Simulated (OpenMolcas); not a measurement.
# GaBH3ClO (SMILES O[B](Cl)[GaH2]), step by step, part 2 of 3

OpenMolcas 26.06. The steps go on from the part before.

## 5. The energy along one coordinate at SC-NEVPT2(2,2)/ANO-R1 (sfX2C, RICD fitting, pt2 variant SC-NEVPT2) (run 4)

The input, step4.inp:

```
>>> COPY $CurrDir/step2.RasOrb $Project.RasOrb
>>> ForEach K in (1, 2, 3, 4, 5, 6, 7, 8, 9)
&GATEWAY
Coord=$CurrDir/point$K.xyz
Basis=ANO-R1
Group=NoSym
RICD
&SEWARD
&RASSCF
FileOrb=$Project.RasOrb
Spin=1
Nactel=2 0 0
Inactive=31
Ras2=2
OrbListing=Nothing
&CASPT2
SC-NEVPT2
Frozen=16
>>> EndDo
```

On the command line:

```sh
$ export MOLCAS_MEM=1860
$ pymolcas step4.inp > step4.log
```

The log of the run:

```text
--- Start Module: gateway ---

                                              &GATEWAY

                       available to each process: 1.9 GB of memory, 1 thread

++    Symmetry information:
      ---------------------

                    Character Table for C1

                             E
                    a        1  x, y, xy, Rz, z, xz, Ry, yz, Rx, I
--

++    Basis set information:
      ----------------------

      Basis set label: O.ANO-R...3S2P1D.

      Electronic valence basis set:
      ------------------
      Associated Effective Charge   8.000000 au
      Associated Actual Charge      8.000000 au
      Nuclear Model: Finite nucleus - Gaussian distribution
        Gaussian exponent, Xi/bohr**(-2):  5.86314E+08

      Shell  nPrim  nBasis  Cartesian Spherical Contaminant
         s      13       3        X
         p       8       2        X
         d       4       1                 X

      Basis set label: B.ANO-R...3S2P1D.

      Electronic valence basis set:
      ------------------
      Associated Effective Charge   5.000000 au
      Associated Actual Charge      5.000000 au
      Nuclear Model: Finite nucleus - Gaussian distribution
        Gaussian exponent, Xi/bohr**(-2):  7.11787E+08

      Shell  nPrim  nBasis  Cartesian Spherical Contaminant
         s      12       3        X
         p       7       2        X
         d       3       1                 X

      Basis set label: CL.ANO-R...4S3P1D.

      Electronic valence basis set:
      ------------------
      Associated Effective Charge  17.000000 au
      Associated Actual Charge     17.000000 au
      Nuclear Model: Finite nucleus - Gaussian distribution
        Gaussian exponent, Xi/bohr**(-2):  3.84638E+08

      Shell  nPrim  nBasis  Cartesian Spherical Contaminant
         s      17       4        X
         p      11       3        X
         d       7       1                 X

      Basis set label: GA.ANO-R...5S4P3D1F.

      Electronic valence basis set:
      ------------------
      Associated Effective Charge  31.000000 au
      Associated Actual Charge     31.000000 au
      Nuclear Model: Finite nucleus - Gaussian distribution
        Gaussian exponent, Xi/bohr**(-2):  2.62670E+08

      Shell  nPrim  nBasis  Cartesian Spherical Contaminant
         s      20       5        X
         p      15       4        X
         d       9       3                 X
         f       6       1                 X

      Basis set label: H.ANO-R...2S1P.

      Electronic valence basis set:
      ------------------
      Associated Effective Charge   1.000000 au
      Associated Actual Charge      1.000000 au
      Nuclear Model: Finite nucleus - Gaussian distribution
        Gaussian exponent, Xi/bohr**(-2):  2.12482E+09

      Shell  nPrim  nBasis  Cartesian Spherical Contaminant
         s       7       2        X
         p       4       1        X
--

++    Molecular structure info:
      -------------------------

                    ************************************************
                    **** Cartesian Coordinates / bohr, angstrom ****
                    ************************************************

     Center  Label                x              y              z                     x              y              z
        1      O1              -1.598782      -2.504875       1.747963             -0.846039      -1.325523       0.924982
        2      B2              -0.061301      -1.438692       0.029824             -0.032439      -0.761323       0.015782
        3      CL3              1.697845      -3.463156      -2.026954              0.898461      -1.832623      -1.072618
        4      GA4              0.381462       2.475120      -0.364562              0.201861       1.309777      -0.192918
        5      H5              -1.607968      -4.146626       1.711903             -0.850900      -2.194300       0.905900
        6      H6              -1.307386       4.036601      -2.245407             -0.691839       2.136077      -1.188218
        7      H7               2.489640       3.948539       1.123219              1.317461       2.089477       0.594382

                    ***************************************
                    *    InterNuclear Distances / bohr    *
                    ***************************************

               1 O1            2 B2            3 CL3           4 GA4           5 H5            6 H6
    1 O1       0.000000
    2 B2       2.540196        0.000000
    3 CL3      5.102553        3.379850        0.000000
    4 GA4      5.760597        3.958472        6.305516        0.000000
    5 H5       1.642172        3.543230        5.037319        7.219214        0.000000
    6 H6       7.669603        6.058732        8.082418        2.971196        9.094825        0.000000
    7 H7       7.664990        6.060122        8.092203        2.971342        9.092230        5.076692

               7 H7
    7 H7       0.000000

                    *******************************************
                    *    InterNuclear Distances / angstrom    *
                    *******************************************

[... 149 lines left out ...]
                                         RASSCF iterations: Energy and convergence statistics
[... 23 lines left out ...]
      conf/sym  11     Coeff  Weight
[... 24 lines left out ...]
      Final state energy(ies):
[... 101 lines left out ...]
      Spin density orbitals for root   1 are written to the SPDORB.1 file
[... 93 lines left out ...]
      Reference energy:       -2504.6357780540
[... 16 lines left out ...]
      Total energy:           -2505.4955594943
[... 311 lines left out ...]
      Convergence after 12 iterations
[... 16 lines left out ...]
      Natural orbitals and occupation numbers for root  1
[... 23 lines left out ...]
::    RASSCF root number  1 Total energy:  -2504.64678467
[... 110 lines left out ...]
 ###    WARNING: User changed nr of frozen orbitals.                         ###
[... 84 lines left out ...]
      Total energy:           -2505.5084783866
[... 15 lines left out ...]
      Reference weight:           0.82366
[... 317 lines left out ...]
      Note: transformation to natural orbitals
[... 12 lines left out ...]
      *                                                    Final results                                                     *
[... 20 lines left out ...]
      Von Neumann Entropy (Root   1) =  0.10205
[... 155 lines left out ...]
      Imaginary shift                            0.00
[... 40 lines left out ...]
      Reference weight:           0.82221
[... 27 lines left out ...]
::    SC-NEVPT2 Root  1     Total energy:  -2505.50226633
[... 306 lines left out ...]
      printout of CI-coefficients larger than  0.05 for root  1
[... 12 lines left out ...]
++    Final optimization conditions:
[... 46 lines left out ...]
      Dipole Moment (debye):
[... 144 lines left out ...]
 Compute H0 matrices for state    1
[... 29 lines left out ...]
  FINAL SC-NEVPT2 RESULT:
[... 236 lines left out ...]
      Nuclear repulsion energy =  273.75246093
[... 91 lines left out ...]
      energy=   -2504.572988
[... 15 lines left out ...]
      RASSCF energy for state  1                  -2504.57298769
[... 110 lines left out ...]
      Natural orbitals for root   1 are written to the RASORB.1 file
[... 92 lines left out ...]
  FINAL PC-NEVPT2 RESULT:
[... 15 lines left out ...]
      Reference energy:       -2504.5729876857
[... 302 lines left out ...]
                                         RASSCF iterations: Energy and convergence statistics
[... 23 lines left out ...]
      conf/sym  11     Coeff  Weight
[... 24 lines left out ...]
      Final state energy(ies):
[... 101 lines left out ...]
      Spin density orbitals for root   1 are written to the SPDORB.1 file
[... 93 lines left out ...]
      Reference energy:       -2504.5321129165
[... 16 lines left out ...]
      Total energy:           -2505.3888699395
[... 310 lines left out ...]
      Convergence after 15 iterations
[... 16 lines left out ...]
      Natural orbitals and occupation numbers for root  1
[... 23 lines left out ...]
::    RASSCF root number  1 Total energy:  -2504.50353571
[... 110 lines left out ...]
 ###    WARNING: User changed nr of frozen orbitals.                         ###
[... 84 lines left out ...]
      Total energy:           -2505.3527652248
[... 15 lines left out ...]
      Reference weight:           0.82235
[... 316 lines left out ...]
      Note: transformation to natural orbitals
[... 12 lines left out ...]
      *                                                    Final results                                                     *
[... 20 lines left out ...]
      Von Neumann Entropy (Root   1) =  0.90328
[... 154 lines left out ...]
      Imaginary shift                            0.00
[... 40 lines left out ...]
      Reference weight:           0.82412
[... 27 lines left out ...]
::    SC-NEVPT2 Root  1     Total energy:  -2505.33218512
[... 305 lines left out ...]
      printout of CI-coefficients larger than  0.05 for root  1
[... 12 lines left out ...]
++    Final optimization conditions:
[... 46 lines left out ...]
      Dipole Moment (debye):
[... 26 lines left out ...]
      Total       -0.1265   0.0288  -0.0745   0.4520  -0.0037  -0.1380  -0.1380
--

      Natural Bond Order analysis for root number:  1

++    Natural Bond Order analysis
      ---------------------------
      Based on LoProp computed density
      -------------------------------------------------------------------------------------
      Atom A       Atom B       Bond Order
        B2           GA4            0.786
      -------------------------------------------------------------------------------------
      NBO located      1.572 electrons involved in    1 bonds.
      NBO located      0.999 non-bonded electrons on atom O1
      NBO located      0.990 non-bonded electrons on atom B2
      NBO located      0.999 non-bonded electrons on atom CL3
      NBO located      1.000 non-bonded electrons on atom CL3
      NBO located      1.000 non-bonded electrons on atom CL3
      NBO located      1.000 non-bonded electrons on atom CL3
      NBO located      1.000 non-bonded electrons on atom CL3
      NBO located      0.967 non-bonded electrons on atom GA4
      NBO located      1.009 non-bonded electrons on atom GA4
      NBO located      1.009 non-bonded electrons on atom GA4
      NBO located      0.997 non-bonded electrons on atom GA4
      NBO located      1.001 non-bonded electrons on atom GA4
      NBO located      1.001 non-bonded electrons on atom GA4
      NBO located      0.999 non-bonded electrons on atom GA4
      NBO located      0.999 non-bonded electrons on atom GA4
      NBO located      0.999 non-bonded electrons on atom GA4
      NBO located      1.000 non-bonded electrons on atom GA4
      NBO located      1.000 non-bonded electrons on atom GA4
      NBO located      1.000 non-bonded electrons on atom GA4
      NBO located      1.000 non-bonded electrons on atom GA4
      NBO located      1.000 non-bonded electrons on atom GA4
      The remaining   11.376 electrons are to be considered as diffuse
--

--

      Average orbitals are written to the RASORB file
      Natural orbitals for root   1 are written to the RASORB.1 file
      Spin density orbitals for root   1 are written to the SPDORB.1 file

--- Stop Module: rasscf /rc=_RC_ALL_IS_WELL_ ---
--- Module rasscf spent 6 seconds ---

--- Start Module: caspt2 ---

                                              &CASPT2

                       available to each process: 1.9 GB of memory, 1 thread

 ###############################################################################
 ###    WARNING: User changed nr of frozen orbitals.                         ###
 ###############################################################################

++    Wave function specifications:
      -----------------------------

      Number of closed shell electrons          30
      Number of electrons in active shells       2
      Max number of holes in RAS1 space          0
      Max number of electrons in RAS3 space      0
      Number of inactive orbitals               15
      Number of active orbitals                  2
      Number of secondary orbitals              67
      Spin quantum number                      0.0
      State symmetry                             1
      Number of CSFs                             3
      Number of CASSCF root(s) available         1
      NEVPT2 state passed to geometry opt.       1
      A file JOBMIX will be created
      This is a CASSCF or RASSCF reference function
--

++    Orbital specifications:
      -----------------------

      Symmetry species                           1
                                                 a
      Frozen orbitals                           16
      Inactive orbitals                         15
      Active orbitals                            2
      Secondary orbitals                        67
      Deleted orbitals                           0
      Number of basis functions                100
--

++    NEVPT2 specifications:
      ----------------------

      Type of calculation                        SS-NEVPT2
      Internal contraction for energies          partially and strongly contracted
                                                 (PC-NEVPT2 and SC-NEVPT2)
      Denominator threshold for SC-NEVPT2        1.00E-09
      Fock operator                              state-specific
      0th-order Hamiltonian                      DYALL
      IPEA shift                                 0.00
      Real shift                                 0.00
      Imaginary shift                            0.00
      The input orbitals will be transformed to quasi-canonical
--

--------------------------------------------------------------------------------
 Estimated memory requirements:
  POLY3 :                   250070
  RHS:                      824944
  SIGMA :                   796720
  PRPCTL:                        0
 Available workspace:    232484478

++ NEVPT2 computation for group   1

********************************************************************************
 Multi-State initialization phase begins for group   1
--------------------------------------------------------------------------------
********************************************************************************
 Compute H0 matrices for state    1
--------------------------------------------------------------------------------
--------------------------------------------------------------------------------
 H0 matrices have been computed.

********************************************************************************
  NEVPT2 EQUATION SOLUTION
--------------------------------------------------------------------------------

  Total nr of NEVPT2 parameters:
   Before reduction:      688541
   After  reduction:      676917

 Variance of |WF0>:       5.7478872502
-----------------------------------------------------------------------------------------------------------------------------

  FINAL PC-NEVPT2 RESULT:

      Reference energy:       -2504.4850910502
      E2 (Non-variational):      -0.8402329623
      E2 (Variational):          -0.8402329623
      Total energy:           -2505.3253240125
      Residual norm:              0.0000000000
      Reference weight:           0.82509

      Contributions to the PC-NEVPT2 correlation energy
      Active & Virtual Only:         -0.0000860082
      One Inactive Excited:          -0.0558212838
      Two Inactive Excited:          -0.7843256702

  FINAL SC-NEVPT2 RESULT:

      Reference energy:       -2504.4850910502
      E2 (Non-variational):      -0.8401702419
      E2 (Variational):          -0.8401702419
      Total energy:           -2505.3252612921
      Residual norm:              0.0000000000
      Reference weight:           0.82521

      Contributions to the SC-NEVPT2 correlation energy
      Active & Virtual only:         -0.0000860347
      One Inactive Excited:          -0.0557598596
      Two Inactive Excited:          -0.7843243476

   (Skip denominator check etc. with SC-NEVPT2 wavefunction)

   (Skipping property calculation,
    use PROP keyword to activate)
--

  Total SC-NEVPT2 energies:
::    SC-NEVPT2 Root  1     Total energy:  -2505.32526129

  A NEW JOBIPH FILE NAMED 'JOBMIX' IS PREPARED.
********************************************************************************
--- Stop Module: caspt2 /rc=_RC_ALL_IS_WELL_ ---
--- Module caspt2 spent 1 second ---

>>> END FOREACH

.##################.
.# Happy landing! #.
.##################.

    Timing: Wall=176.15 User=164.80 System=10.31
```

Wall time 3 min (1 thread of Intel Xeon Platinum 8259CL at 2.50GHz (Skylake/Cascade Lake), shared host); peak memory 0.16 GiB.

The scan, from its lowest point:

```tsv
H5–O1 (Å)	energy (kJ/mol)
0.869	33.7
0.965	0.0
1.062	16.1
1.207	82.5
1.400	192.2
1.641	313.8
1.931	409.1
2.317	462.6
2.896	480.8
```

[end of part 2 of 3]
